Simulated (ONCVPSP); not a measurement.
**An ONCV potential for Ni, from input to tests**

Task: generate the file, and judge it by its errors in other configurations, its logarithmic derivatives, its ghosts and its cutoff.

Method: ONCVPSP 4.0.1.1 (patched build), PBEsol, scalar-relativistic.

### Step 1. The design

Typed settings, in words:

* element: nickel (Ni, Z = 28)
* type: optimised norm-conserving Vanderbilt (ONCV)
* frozen core: [Ne]
* valence charge: 18
* reference configuration: 3s2 3p6 3d8 4s2
* partial waves: 3s+4s: rc 1.45 bohr, ncon 3, nbas 6, qcut 7.2 1/bohr, 2 projectors; 3p: rc 1.00 bohr, ncon 4, nbas 7, qcut 17.5 1/bohr, 2 projectors, debl 1.8 Ha; 3d: rc 1.00 bohr, ncon 3, nbas 7, qcut 14.3 1/bohr, 3 projectors, debl 3 Ha
* local potential: polynomial inside 0.85 bohr (lpopt 1, dvloc0 2 Ha)
* core correction: Teter function, fcfact 5.5, rcfact 1.7

An earlier all-electron run gives the scale for the radii.

All-electron outer shells of the reference configuration (PBEsol, scalar-relativistic, ld1.x):

```csv
shell,level (eV),outermost node (bohr),outermost maximum (bohr)
2p,-844.17,–,0.16
3s,-110.78,0.30,0.64
3p,-71.25,0.27,0.65
3d,-8.90,–,0.63
4s,-5.66,0.92,2.24
4p,-1.19,1.00,3.14
```

### Step 2. Generation

Input file Ni.dat:

```
# ATOM AND REFERENCE CONFIGURATION
# atsym  z   nc   nv     iexc    psfile
  Ni 28.00    3    4  -116133      upf
#
#   n    l    f
    1    0    2.00
    2    0    2.00
    2    1    6.00
    3    0    2.00
    3    1    6.00
    3    2    8.00
    4    0    2.00
#
# PSEUDOPOTENTIAL AND OPTIMIZATION
# lmax
    2
#
#   l,   rc,      ep,       ncon, nbas, qcut
    0    1.45    0.00    3    6    7.20
    1    1.00    0.00    4    7   17.50
    2    1.00    0.00    3    7   14.30
#
# LOCAL POTENTIAL
# lloc, lpopt,  rc(5),   dvloc0
    4    1    0.85    2.00
#
# VANDERBILT-KLEINMAN-BYLANDER PROJECTORs
# l, nproj, debl
    0    2    0.40
    1    2    1.80
    2    3    3.00
#
# MODEL CORE CHARGE
# icmod, fcfact, rcfact
    3    5.50    1.70
#
# LOG DERIVATIVE ANALYSIS
# epsh1, epsh2, depsh
   -6.00    5.00    0.04
#
# OUTPUT GRID
# rlmax, drl
    6.00    0.01
#
# TEST CONFIGURATIONS
# ncnf
    4
# nvcnf
#   n    l    f
    4
    3    0    2.00
    3    1    6.00
    3    2    8.00
    4    0    1.00
#
    4
    3    0    2.00
    3    1    6.00
    3    2    8.00
    4    0    0.00
#
    4
    3    0    2.00
    3    1    6.00
    3    2    7.00
    4    0    0.00
#
    5
    3    0    2.00
    3    1    6.00
    3    2    8.00
    4    0    0.00
    4    1    2.00
#
```

On the command line:

```console
$ oncvpsp.x < Ni.dat > Ni.out
```

What the program wrote to Ni.out (without the consistency checks and plot data):

```text
ONCVPSP  (Optimized Norm-Conservinng Vanderbilt PSeudopotential)
scalar-relativistic version 4.0.1.1, modified

#   n    l    f        energy (Ha)
    1    0    2.00    -3.0150409E+02
    2    0    2.00    -3.6045957E+01
    2    1    6.00    -3.1022624E+01
    3    0    2.00    -4.0709978E+00
    3    1    6.00    -2.6185621E+00
    3    2    8.00    -3.2709799E-01
    4    0    2.00    -2.0809704E-01

Reference configufation results
  iterations    31
  all-electron total energy (Ha)   -1.51923584D+03

Begin loop to  construct optimized pseudo wave functions
and semi-local pseudopoentials for all angular momenta

Calculating optimized projector #   1

 for l=   0

    Fraction of norm inside rc  0.981039
    Optimizing pswf for qcut=   7.21 a_B^-1,  ecut=  26.00 Ha
    Residual kinetic energy error=  1.12D-06 Ha

    Energy error per electron        Cutoff
         Ha          eV             Ha
         0.01000     0.27211       12.28
         0.00100     0.02721       15.91
         0.00010     0.00272       19.00
         0.00001     0.00027       21.97

Calculating optimized projector #   2

 for l=   0

    Fraction of norm inside rc  0.070857
    Optimizing pswf for qcut=   7.21 a_B^-1,  ecut=  26.00 Ha
    Residual kinetic energy error=  9.52D-06 Ha

    Energy error per electron        Cutoff
         Ha          eV             Ha
         0.01000     0.27211        8.44
         0.00100     0.02721       11.90
         0.00010     0.00272       14.83
         0.00001     0.00027       26.02

WARNING wellstate: negative energy specified for n= 4 l=  1
WARNING scattering state with energy  0.25000000
WARNING will be used for the first projector

   Wellstate for l =  1  n =  4
     eigenvalue =   0.2500
     asymptotic potential =   0.7500
     half-point radius =  3.1894

Calculating optimized projector #   1

 for l=   1

    Fraction of norm inside rc  0.787340
    Optimizing pswf for qcut=  17.51 a_B^-1,  ecut= 153.37 Ha
    Residual kinetic energy error=  4.25D-08 Ha

    Energy error per electron        Cutoff
         Ha          eV             Ha
         0.01000     0.27211       32.37
         0.00100     0.02721       79.44
         0.00010     0.00272      102.32
         0.00001     0.00027      120.18

Calculating optimized projector #   2

 for l=   1

    Fraction of norm inside rc  0.042248
    Optimizing pswf for qcut=  17.51 a_B^-1,  ecut= 153.37 Ha
    Residual kinetic energy error=  3.23D-09 Ha

    Energy error per electron        Cutoff
         Ha          eV             Ha
         0.01000     0.27211       23.52
         0.00100     0.02721       35.13
         0.00010     0.00272       82.66
         0.00001     0.00027      104.86

   Wellstate for l =  2  n =  5
     eigenvalue =   2.6729
     asymptotic potential =   3.1729
     half-point radius =  2.9939

   Wellstate for l =  2  n =  6
     eigenvalue =   5.6729
     asymptotic potential =   6.1729
     half-point radius =  2.7326

Calculating optimized projector #   1

 for l=   2

    Fraction of norm inside rc  0.603015
    Optimizing pswf for qcut=  14.30 a_B^-1,  ecut= 102.18 Ha
    Residual kinetic energy error=  1.22D-05 Ha

    Energy error per electron        Cutoff
         Ha          eV             Ha
         0.01000     0.27211       70.10
         0.00100     0.02721       83.01
         0.00010     0.00272       92.93
         0.00001     0.00027      105.04

Calculating optimized projector #   2

 for l=   2

    Fraction of norm inside rc  0.059927
    Optimizing pswf for qcut=  14.30 a_B^-1,  ecut= 102.18 Ha
    Residual kinetic energy error=  1.33D-05 Ha

    Energy error per electron        Cutoff
         Ha          eV             Ha
         0.01000     0.27211       65.57
         0.00100     0.02721       81.28
         0.00010     0.00272       93.11
         0.00001     0.00027      104.49

Calculating optimized projector #   3

 for l=   2

    Fraction of norm inside rc  0.047628
    Optimizing pswf for qcut=  14.30 a_B^-1,  ecut= 102.18 Ha
    Residual kinetic energy error=  5.30D-05 Ha

    Energy error per electron        Cutoff
         Ha          eV             Ha
         0.01000     0.27211       71.28
         0.00100     0.02721       87.11
         0.00010     0.00272       99.23
         0.00001     0.00027      133.85

Construct Vanderbilt / Kleinmman-Bylander projectors

B matrix Hermiticity error, ll=   0
   1   2    4.1176E-04

  Orthonormal projector coefficients  6.9229E+00  1.3997E+00

B matrix Hermiticity error, ll=   1
   1   2    3.5740E-04

  Orthonormal projector coefficients  3.7096E+00 -9.2129E-01

B matrix Hermiticity error, ll=   2
   1   2   -3.4126E-04
   1   3    5.5576E-04
   2   3    1.4142E-04

  Orthonormal projector coefficients -2.0896E+01 -9.3168E+00 -2.0226E+00

Model core correction analysis
  based on d2Exc/dn_idn_j

d2excae - all-electron derivatives

   -4.268881D-02   -3.978022D-02   -2.924154D-02   -1.881640D-03
   -3.978040D-02   -3.827555D-02   -2.886828D-02   -2.273744D-03
   -2.924192D-02   -2.886851D-02   -2.659900D-02   -6.760615D-03
   -1.881595D-03   -2.273618D-03   -6.759041D-03   -3.281334D-02

d2excps - pseudofunction derivatives with no core correction

   -5.509697D-02   -4.104892D-02   -3.190128D-02   -2.851836D-03
   -4.104999D-02   -3.993362D-02   -3.231355D-02   -2.309069D-03
   -3.190174D-02   -3.231375D-02   -2.862419D-02   -6.814357D-03
   -2.852651D-03   -2.308939D-03   -6.812786D-03   -3.287815D-02

rms 2nd derivative error    3.569135E-03

rmatch, rhocmatch    0.3668   67.8764

Teter function model core charge with specified parameters

d2excps - pseudofunction derivatives with core correction

   -3.500198D-02   -3.335395D-02   -2.662466D-02   -1.614927D-03
   -3.335384D-02   -3.490532D-02   -2.845321D-02   -1.879188D-03
   -2.662472D-02   -2.845336D-02   -2.559291D-02   -6.529591D-03
   -1.614854D-03   -1.879045D-03   -6.528013D-03   -3.280124D-02

rms 2nd derivative error    3.246715E-03

Pseudoatom total energy -170.601099

Diagnostic tests using Vanderbilt-Kleinman-Bylander pseudopotentials
  1 or more projectors used as specified by nproj input data

   l    rcore       rmatch      e in        delta e   norm test  slope test

   0   1.4520967   1.4961855  -4.0709978   0.0000078   1.0002312   1.0002026
   0   1.4520967   1.4961855  -0.2080970   0.0000075   1.0000480   1.0000070

   1   1.0021223   1.0325489  -2.6185621  -0.0000117   1.0001937   1.0002338
   1   1.0021223   1.0325489   0.2500000   0.0000360   1.0004314   1.0004314

   2   1.0021223   1.0325489  -0.3270980  -0.0000557   1.0001267   1.0000494
   2   1.0021223   1.0325489   2.6729020   0.0000026   1.0004047   1.0004047
   2   1.0021223   1.0325489   5.6729020   0.0001009   1.0004858   1.0004858

 Testing for bound ghosts
   n   l    E NL Schr. Eq   E Basis Diag.   E Cutoff

   1   0       -4.070990       -4.070979     61.29
   2   0       -0.208090       -0.133130     61.29

   2   1       -2.618574       -2.618128    221.77

   3   2       -0.327154       -0.306820    342.69

 Testing for highly-localized positive-energy ghosts
       l    <radius>/rc     E Basis Diag.   E Cutoff

Test configuration 0

   n   l     f        eae           eps        diff
   1   0  2.0000 -301.50409289
   2   0  2.0000  -36.04595739
   2   1  6.0000  -31.02262425
   3   0  2.0000   -4.07099776   -4.07098999    7.77D-06
   3   1  6.0000   -2.61856205   -2.61857379   -1.17D-05
   3   2  8.0000   -0.32709799   -0.32715365   -5.57D-05
   4   0  2.0000   -0.20809704   -0.20808956    7.48D-06

    Total energies and differences
      AE_ref= -1.51923584D+03  AE_tst= -1.51923584D+03  dif=  0.00D+00
      PS_ref= -1.70601099D+02  PS_tst= -1.70601099D+02  dif=  1.90D-12
      PSP excitation error= -1.90D-12

Test configuration 1

   n   l     f        eae           eps        diff
   1   0  2.0000 -301.84076310
   2   0  2.0000  -36.37529413
   2   1  6.0000  -31.35257772
   3   0  2.0000   -4.40592003   -4.40587726    4.28D-05
   3   1  6.0000   -2.95400625   -2.95391351    9.27D-05
   3   2  8.0000   -0.65982914   -0.66000634   -1.77D-04
   4   0  1.0000   -0.48425497   -0.48421232    4.26D-05

    Total energies and differences
      AE_ref= -1.51923584D+03  AE_tst= -1.51889271D+03  dif=  3.43D-01
      PS_ref= -1.70601099D+02  PS_tst= -1.70257952D+02  dif=  3.43D-01
      PSP excitation error= -1.24D-05

Test configuration 2

   n   l     f        eae           eps        diff
   1   0  2.0000 -302.23184236
   2   0  2.0000  -36.75496809
   2   1  6.0000  -31.73320281
   3   0  2.0000   -4.79274460   -4.79291867   -1.74D-04
   3   1  6.0000   -3.34120912   -3.34104627    1.63D-04
   3   2  8.0000   -1.04147512   -1.04189666   -4.22D-04

    Total energies and differences
      AE_ref= -1.51923584D+03  AE_tst= -1.51825836D+03  dif=  9.77D-01
      PS_ref= -1.70601099D+02  PS_tst= -1.69623615D+02  dif=  9.77D-01
      PSP excitation error= -5.58D-06

Test configuration 3

   n   l     f        eae           eps        diff
   1   0  2.0000 -302.98356898
   2   0  2.0000  -37.52766068
   2   1  6.0000  -32.50392377
   3   0  2.0000   -5.52157176   -5.52571574   -4.14D-03
   3   1  6.0000   -4.06174897   -4.06245101   -7.02D-04
   3   2  7.0000   -1.72832343   -1.72824134    8.21D-05

    Total energies and differences
      AE_ref= -1.51923584D+03  AE_tst= -1.51688258D+03  dif=  2.35D+00
      PS_ref= -1.70601099D+02  PS_tst= -1.68247461D+02  dif=  2.35D+00
      PSP excitation error= -3.74D-04

Test configuration 4

   n   l     f        eae           eps        diff
   1   0  2.0000 -301.63900161
   2   0  2.0000  -36.17306419
   2   1  6.0000  -31.15016819
   3   0  2.0000   -4.20593148   -4.20669710   -7.66D-04
   3   1  6.0000   -2.75382656   -2.75391856   -9.20D-05
   3   2  8.0000   -0.45803403   -0.45830831   -2.74D-04
   4   1  2.0000   -0.10372968   -0.10371721    1.25D-05

    Total energies and differences
      AE_ref= -1.51923584D+03  AE_tst= -1.51888514D+03  dif=  3.51D-01
      PS_ref= -1.70601099D+02  PS_tst= -1.70250356D+02  dif=  3.51D-01
      PSP excitation error= -4.53D-05
```

Run time: 6.7 s. Hardware: 1 thread of Neoverse-N1, shared host.

The projector energies used in the p channel were -2.619, 0.250 Ha; the program set a typed value aside.

Partial waves on a coarse radial grid (AE all-electron, PS pseudo):

| r (bohr) | 3d AE | 3d PS |
| --- | --- | --- |
| 0.072 | 0.0442 | 0.0094 |
| 0.145 | 0.2036 | 0.0708 |
| 0.217 | 0.4103 | 0.2089 |
| 0.290 | 0.6086 | 0.4163 |
| 0.362 | 0.7649 | 0.6461 |
| 0.435 | 0.8766 | 0.8527 |
| 0.507 | 0.9438 | 0.9925 |
| 0.580 | 0.9756 | 1.0564 |
| 0.652 | 0.9799 | 1.0553 |
| 0.725 | 0.9648 | 1.0150 |
| 0.798 | 0.9364 | 0.9602 |
| 0.870 | 0.9001 | 0.9071 |
| 0.942 | 0.8592 | 0.8598 |
| 1.015 | 0.8152 | 0.8151 |
| 1.088 | 0.7704 | 0.7703 |
| 1.160 | 0.7267 | 0.7266 |
| 1.232 | 0.6841 | 0.6840 |
| 1.305 | 0.6425 | 0.6424 |
| 1.378 | 0.6028 | 0.6027 |
| 1.450 | 0.5657 | 0.5656 |
| 1.522 | 0.5306 | 0.5306 |
| 1.595 | 0.4972 | 0.4971 |
| 1.668 | 0.4658 | 0.4657 |
| 1.740 | 0.4368 | 0.4367 |
| 1.812 | 0.4096 | 0.4095 |
| 1.885 | 0.3839 | 0.3838 |

Densities times 4π (e/bohr³); a dash where the program caps the true core:

```csv
r (bohr),pseudo valence,true core,model core
0.072,23.14,–,357.9
0.217,38.77,–,253.4
0.362,65.63,73.65,123.8
0.507,69.1,6.269,39.21
0.652,48.16,0.5001,6.999
0.798,27.05,0.0383,0.446
0.942,14.57,0.003078,0.0002507
1.088,7.818,0.0002419,0.005939
1.232,4.329,1.999e-05,3.844e-05
1.378,2.494,1.651e-06,0.0003496
1.522,1.54,1.572e-07,1.776e-05
1.668,1.007,0,3.612e-05
1.812,0.7014,0,5.87e-06
```

### Step 3. The configuration tests of the same run

Energies count from the reference configuration 3s2 3p6 3d8 4s2; the error is all-electron less pseudo.

| valence configuration | charge | ΔE all-electron (eV) | error AE − PS (meV) |
| --- | --- | --- | --- |
| 3s2 3p6 3d8 4s1 | +1 | 9.337 | -0.3 |
| 3s2 3p6 3d8 4s0 | +2 | 26.599 | -0.2 |
| 3s2 3p6 3d7 4s0 | +3 | 64.036 | -10 |
| 3s2 3p6 3d8 4s0 4p2 | 0 | 9.543 | -1.2 |

### Step 4. Does it scatter like the atom?

Taken from the files of the generation run. The phase is arctan(r·R′/R) of the radial function R, unwrapped, with energies in Ha. A pole is an energy at which the radial function vanishes at the test radius. The pseudo phase is shifted by a multiple of π to meet the all-electron one at the reference energy. Levels narrower than the energy grid can be missing from the poles. The last column is the largest difference on the grid between −0.5 and +0.5 Ha.

| channel | radius (bohr) | reference (Ha) | poles AE | poles PS | window around the reference with phases within 0.05 rad (Ha) | largest difference near zero (rad) |
| --- | --- | --- | --- | --- | --- | --- |
| s | 1.47 | -0.21 | -3.84 | -3.84 | the whole range | 0.000 |
| p | 1.01 | -2.62 | -0.17 | -0.17 | the whole range | 0.000 |
| d | 1.01 | -0.33 | 1.94 | 1.94 | the whole range | 0.000 |

Phases (rad) along the scan:

```csv
E (Ha),s AE,s PS,p AE,p PS
-5.96,1.237,1.237,0.772,0.772
-5.40,1.168,1.168,0.565,0.565
-4.84,0.975,0.974,0.236,0.236
-4.28,-0.772,-0.772,-0.225,-0.225
-3.72,-1.631,-1.631,-0.680,-0.680
-3.16,-1.776,-1.776,-1.001,-1.001
-2.60,-1.860,-1.861,-1.204,-1.204
-2.04,-1.940,-1.940,-1.336,-1.336
-1.48,-2.038,-2.038,-1.429,-1.429
-0.92,-2.180,-2.180,-1.499,-1.499
-0.36,-2.414,-2.414,-1.554,-1.554
0.20,-2.832,-2.832,-1.601,-1.601
0.76,-3.432,-3.433,-1.643,-1.643
1.32,-3.923,-3.925,-1.682,-1.682
1.88,-4.204,-4.206,-1.720,-1.720
2.44,-4.364,-4.367,-1.759,-1.759
3.00,-4.464,-4.468,-1.801,-1.801
3.56,-4.533,-4.538,-1.847,-1.847
4.12,-4.584,-4.590,-1.901,-1.901
4.68,-4.624,-4.631,-1.966,-1.966
```

### Step 5. Plane-wave cutoff and ghosts

Read off the output, the cutoffs (Ha) at which the residual kinetic energy of the hardest occupied pseudo-wave falls to 1 and 0.1 mHa per electron: 83 Ha and 102 Ha.

The program's own ghost test: no bound ghost flagged; no localised positive-energy state flagged.

Cutoff (Ha) at which the first wave of each channel reaches a given error (Ha per electron):

```
  error     s      p      d
1.0e-02  12.3   32.4   70.1
3.2e-03  14.2   64.0   77.0
1.0e-03  15.9   79.4   83.0
3.2e-04  17.6   91.8   88.2
1.0e-04  19.0  102.3   92.9
3.2e-05  20.4  111.8   97.3
1.0e-05  22.0  120.2  105.0
```

### Step 6. Outcome

| quantity | value |
| --- | --- |
| cutoffs for 1 and 0.1 mHa per electron, occupied waves | 83 Ha and 102 Ha |
| bound ghosts | none found |
| GHOST(+) flags | none at low energy |
| largest test error (AE − PS) | -10 meV, for 3s2 3p6 3d7 4s0 |
| largest phase difference near zero energy, channels read | 0.000 rad |
| rms error of d²Exc/dn², without and with the model core | 3.57 and 3.25 mHa |
| projector energies reset by the program | p: -2.619, 0.250 Ha |

What this shows: The worst unpolarised test, 3s2 3p6 3d7 4s0, is off by 10 meV on 64.0 eV; by total energies transferability rates as good. The potential is very hard: the looser tolerance needs 83 Ha. The program's ghost test flags no bound state. Near zero energy the phases of the channels with partial waves agree within 0.001 rad.
